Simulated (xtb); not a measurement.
# GFN0-xTB run of C4H6B (SMILES [CH2]C#CBC)

Aim: the energy change on altering one bond length of C4H6B at GFN0-xTB, from 2 runs. 

The calculation is run with xtb 6.7.1.

11 further runs of the same task are left out: 11 set aside as unsound or not needed.

## 1. The molecule

C4H6B: 11 atoms, total charge 0, spin state doublet. SMILES: `[CH2]C#CBC`. Geometry: relaxed at GFN2-xTB.

Bond lengths: C1–C2 1.338 Å, C2–C3 1.241 Å, C3–B4 1.478 Å, B4–C5 1.584 Å, C1–H6 1.076 Å, C1–H7 1.077 Å, B4–H8 1.175 Å, C5–H9 1.088 Å, C5–H10 1.090 Å, C5–H11 1.087 Å. Some angles: C1–C2–C3 179.8°, C2–C3–B4 179.2°, C3–B4–C5 120.7°, C2–C1–H6 121.1°, C2–C1–H7 121.0°, C3–B4–H8 119.6°, C5–B4–H8 119.6°, B4–C5–H9 111.5°, B4–C5–H10 109.0°, B4–C5–H11 114.1°.

## 2. Energy and forces at GFN0-xTB

File start.xyz:

```xyz
11

C      0.58739     2.40854     1.53218
C      0.32882     1.19460     1.03344
C      0.09048     0.06720     0.57395
B     -0.19503    -1.26858     0.00841
C     -0.45939    -1.45145    -1.54243
H      0.23681     2.69497     2.50856
H      1.15358     3.13098     0.96860
H     -0.20755    -2.20774     0.71419
H     -1.34057    -2.06302    -1.72727
H      0.38042    -1.98851    -1.98415
H     -0.57496    -0.51700    -2.08548
```

Launch:

```
$ xtb start.xyz --grad --gfn 0 --uhf 1 --json -P 1 | tee xtb.out
```

Standard output:

```text
* xtb version 6.7.1
[...]
          :  # basis functions                  32          :
[...]
          :  # electrons                        25          :
[...]
 Zeroth order Hamiltonian       ...        0 min,  0.000 sec ( 11.667%)
[...]
         ::                     SUMMARY                     ::
         :::::::::::::::::::::::::::::::::::::::::::::::::::::
         :: total energy             -13.033174499769 Eh    ::
         :: gradient norm              0.019443762528 Eh/a0 ::
         :: HOMO-LUMO gap              2.865297486703 eV    ::
         ::.................................................::
         :: H0 energy                -13.270119810648 Eh    ::
         :: repulsion energy           0.281852192678 Eh    ::
         :: electrostat energy        -0.017017523155 Eh    ::
         :: -> Gsolv                   0.000000000000 Eh    ::
         ::    -> Gsasa                0.000000000000 Eh    ::
         ::    -> Gshift               0.000000000000 Eh    ::
         :: dispersion energy         -0.002307762251 Eh    ::
         :: short-range corr.         -0.025581596393 Eh    ::
         :: add. restraining           0.000000000000 Eh    ::
         :: total charge               0.000000000000 e     ::
         :::::::::::::::::::::::::::::::::::::::::::::::::::::
[...]
        13        1.0000           -0.3742491             -10.1838 (HOMO)
        14                         -0.2689513              -7.3185 (LUMO)
[...]
     #   Z          covCN         q      C6AA      α(0)
     1   6 C        2.834    -0.310    38.676    10.159
     2   6 C        1.962     0.002    31.571     9.063
     3   6 C        1.888    -0.090    34.172     9.431
     4   5 B        2.742    -0.028    37.477     9.991
     5   6 C        3.673    -0.335    31.086     8.081
     6   1 H        0.926     0.152     1.381     1.837
     7   1 H        0.926     0.151     1.384     1.840
     8   1 H        0.937     0.083     1.945     2.180
     9   1 H        0.925     0.119     1.619     1.990
    10   1 H        0.924     0.122     1.600     1.978
    11   1 H        0.925     0.135     1.494     1.911
[...]
     #   Z sym  total        # sym  WBO       # sym  WBO       # sym  WBO
 ---------------------------------------------------------------------------
     1   6 C    3.709 --     2 C    1.493     6 H    0.962     7 H    0.962
                             3 C    0.214
     2   6 C    3.951 --     3 C    2.370     1 C    1.493
     3   6 C    3.687 --     2 C    2.370     4 B    1.025     1 C    0.214
     4   5 B    2.993 --     3 C    1.025     5 C    0.941     8 H    0.882
     5   6 C    3.897 --    11 H    0.981     9 H    0.974    10 H    0.967
                             4 B    0.941
     6   1 H    0.989 --     1 C    0.962
     7   1 H    0.989 --     1 C    0.962
     8   1 H    0.903 --     4 B    0.882
     9   1 H    0.985 --     5 C    0.974
    10   1 H    0.984 --     5 C    0.967
    11   1 H    0.985 --     5 C    0.981
[...]
          | TOTAL ENERGY              -13.033174499769 Eh   |
          | GRADIENT NORM               0.019443762528 Eh/α |
          | HOMO-LUMO GAP               2.865297486703 eV   |
           -------------------------------------------------
[...]
```

Standard error:

```text
normal termination of xtb
```

Run time: 0.043 s. Hardware: 1 thread of Intel Xeon Platinum 8259CL at 2.50GHz (Skylake/Cascade Lake), shared host.

## 3. The distorted shape

File struc.xyz:

```xyz
11

C      0.41753900     2.19181500     1.70124800
C      0.15896900     0.97787500     1.20250800
C     -0.07937100    -0.14952500     0.74301800
B     -0.36488100    -1.48530500     0.17747800
C     -0.62924100    -1.66817500    -1.37336200
H      0.06695900     2.47824500     2.67762800
H      1.15358000     3.13098000     0.96860000
H     -0.37740100    -2.42446500     0.88325800
H     -1.51042100    -2.27974500    -1.55820200
H      0.21056900    -2.20523500    -1.81508200
H     -0.74481100    -0.73372500    -1.91641200
```

Launch:

```
$ xtb struc.xyz --gfn 0 -u 1 --grad | tee struc.out
```

Standard output:

```text
* xtb version 6.7.1
[...]
          :  # basis functions                  32          :
[...]
          :  # electrons                        25          :
[...]
 Zeroth order Hamiltonian       ...        0 min,  0.000 sec ( 11.764%)
[...]
         ::                     SUMMARY                     ::
         :::::::::::::::::::::::::::::::::::::::::::::::::::::
         :: total energy             -13.001383754931 Eh    ::
         :: gradient norm              0.092121988571 Eh/a0 ::
         :: HOMO-LUMO gap              2.676154078824 eV    ::
         ::.................................................::
         :: H0 energy                -13.219067892865 Eh    ::
         :: repulsion energy           0.262470155917 Eh    ::
         :: electrostat energy        -0.016867142833 Eh    ::
         :: -> Gsolv                   0.000000000000 Eh    ::
         ::    -> Gsasa                0.000000000000 Eh    ::
         ::    -> Gshift               0.000000000000 Eh    ::
         :: dispersion energy         -0.002337278756 Eh    ::
         :: short-range corr.         -0.025581596393 Eh    ::
         :: add. restraining           0.000000000000 Eh    ::
         :: total charge               0.000000000000 e     ::
         :::::::::::::::::::::::::::::::::::::::::::::::::::::
[...]
        13        1.0000           -0.3731710             -10.1545 (HOMO)
        14                         -0.2748241              -7.4783 (LUMO)
[...]
     #   Z          covCN         q      C6AA      α(0)
     1   6 C        2.445    -0.284    38.188    10.053
     2   6 C        1.962     0.014    31.235     9.015
     3   6 C        1.888    -0.095    34.304     9.449
     4   5 B        2.742    -0.027    37.452     9.987
     5   6 C        3.673    -0.335    31.077     8.079
     6   1 H        0.926     0.156     1.350     1.817
     7   1 H        0.538     0.108     2.373     2.585
     8   1 H        0.937     0.084     1.938     2.177
     9   1 H        0.925     0.120     1.615     1.987
    10   1 H        0.924     0.122     1.595     1.975
    11   1 H        0.925     0.136     1.488     1.907
[...]
     #   Z sym  total        # sym  WBO       # sym  WBO       # sym  WBO
 ---------------------------------------------------------------------------
     1   6 C    3.682 --     2 C    1.505     6 H    0.969     7 H    0.918
                             3 C    0.211
     2   6 C    3.954 --     3 C    2.360     1 C    1.505
     3   6 C    3.692 --     2 C    2.360     4 B    1.024     1 C    0.211
     4   5 B    2.994 --     3 C    1.024     5 C    0.941     8 H    0.882
     5   6 C    3.897 --    11 H    0.981     9 H    0.974    10 H    0.967
                             4 B    0.941
     6   1 H    0.996 --     1 C    0.969
     7   1 H    0.977 --     1 C    0.918
     8   1 H    0.903 --     4 B    0.882
     9   1 H    0.985 --     5 C    0.974
    10   1 H    0.984 --     5 C    0.967
    11   1 H    0.985 --     5 C    0.981
[...]
          | TOTAL ENERGY              -13.001383754931 Eh   |
          | GRADIENT NORM               0.092121988571 Eh/α |
          | HOMO-LUMO GAP               2.676154078824 eV   |
           -------------------------------------------------
[...]
```

Standard error:

```text
normal termination of xtb
```

Run time: 0.043 s. Hardware: 1 thread of Intel Xeon Platinum 8259CL at 2.50GHz (Skylake/Cascade Lake), shared host.

## 4. Outcome

At GFN0-xTB:

| quantity | value |
| --- | --- |
| first shape: total energy | -13.03317 Eh |
| first shape: dipole moment | 1.72 D |
| first shape: HOMO energy (partly filled) | -10.18 eV |
| first shape: LUMO energy | -7.32 eV |
| first shape: dispersion energy | -6.06 kJ/mol |
| first shape: largest force on an atom | 0.592 eV/Å |
| first shape: mean polarisability (D4 model) | 58.5 bohr³ |
| distorted shape: total energy | -13.00138 Eh |
| distorted shape: dipole moment | 1.21 D |
| distorted shape: HOMO energy (partly filled) | -10.15 eV |
| distorted shape: LUMO energy | -7.48 eV |
| distorted shape: dispersion energy | -6.14 kJ/mol |
| distorted shape: largest force on an atom | 3.592 eV/Å |
| distorted shape: mean polarisability (D4 model) | 59.0 bohr³ |
| energy change with the C1–H7 bond stretched from 1.077 to 1.400 Å | 0.865 eV |

In words: With the C1–H7 bond stretched from 1.077 to 1.400 Å the energy rises by 0.87 eV (19.9 kcal/mol). The first shape isn't relaxed at this level, so the change isn't measured from a minimum. The largest force (first shape) is 0.59 eV/Å: the shape isn't a stationary point for this species at this level.
